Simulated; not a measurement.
Runs of the program on SrB3Pt. It takes space group Pm-3m (No. 221, cubic). The conventional cell has a = 4.541 Å, b = 4.541 Å, c = 4.541 Å, α = 90.00°, β = 90.00°, γ = 90.00°. Sr (site symmetry m-3m) has 6 B at 2.27 Å as nearest neighbours. B (site symmetry 4/mmm) is surrounded by 2 Sr at 2.27 Å. Pt (site symmetry m-3m) has 12 B at 3.21 Å as nearest neighbours. The cell was built by a generator and needn't be a form met in nature.

```tsv
task	level	spin	U	cell	hubbard projectors	double counting	points for each segment of the path	gap on the mesh (eV)	pressure (GPa)	relaxed volume (Å³/atom)
relaxation of cell and atoms	PBE	off	-	relaxed	-	-	-	none	0.0	(a)
relaxation of cell and atoms	PBE+U	off	Pt d U = 4 eV	relaxed	ortho-atomic (the default)	fll (the default)	-	none	0.0	21.92
relaxation of the atoms	PBE	off	-	atoms relaxed	-	-	-	none	0.3	-
relaxation of cell and atoms	PBE+U	off	Pt d U = 3 eV	relaxed	ortho-atomic (the default)	fll (the default)	-	none	0.0	21.34
band structure	LDA	SOC, no magnetisation	-	as given	-	-	14	none	-4.5	-
relaxation of cell and atoms	PBE+U	off	Pt d U = 2 eV	relaxed	ortho-atomic (the default)	fll (the default)	-	none	0.0	20.68
band structure	LDA	off	-	as given	-	-	14	none	(b)	-
```

Alike in all rows: potentials or basis built-in PAW; k mesh 5 × 5 × 5; cutoff (eV) 420; smearing fermi-dirac 0.05 eV.

**Question.** Fill in the values left out.

**Answer.** (a) 19.15; (b) -4.4.

Caveats: the plane-wave basis is chosen anew once the cell has moved, so the energies of steps on either side of that aren't comparable (some runs); U without spin polarisation on a metal has little footing (some runs); the U is typed as a test and isn't derived for this compound (some runs); the PAW data sets come from PBE, with cores solved anew for the run's functional, which leaves a small shift of forces and pressure (some runs); the volume moved by over 15 % (some runs); the relaxation stopped at its first step, so nothing moved (some runs); the thresholds are loose for stress (some runs).

A k mesh can miss the band edges, and rows without SOC leave out spin-orbit coupling on Pt, Sr.

A gap of «none» marks a metal or a gap under the smearing width.

Wall times with 5 atoms in the input: PBE relaxation, 0.53 s; LDA band structure, 1.4 s; PBE cell relaxation, 1.6 s; PBE+U cell relaxation (3 runs), 3.2 to 4.3 s each; LDA band structure with spin-orbit coupling, 12 s. They ran on 2 threads of AMD EPYC 9R45 (Zen 5). Launch command: `dft run input.yaml --threads 2 --pin off --max-ram 5632MiB --backend cpu --events-out ev --progress --plain --runs-dir out`. This isn't a like-for-like benchmark. The hosts were shared, and the program was a development build.
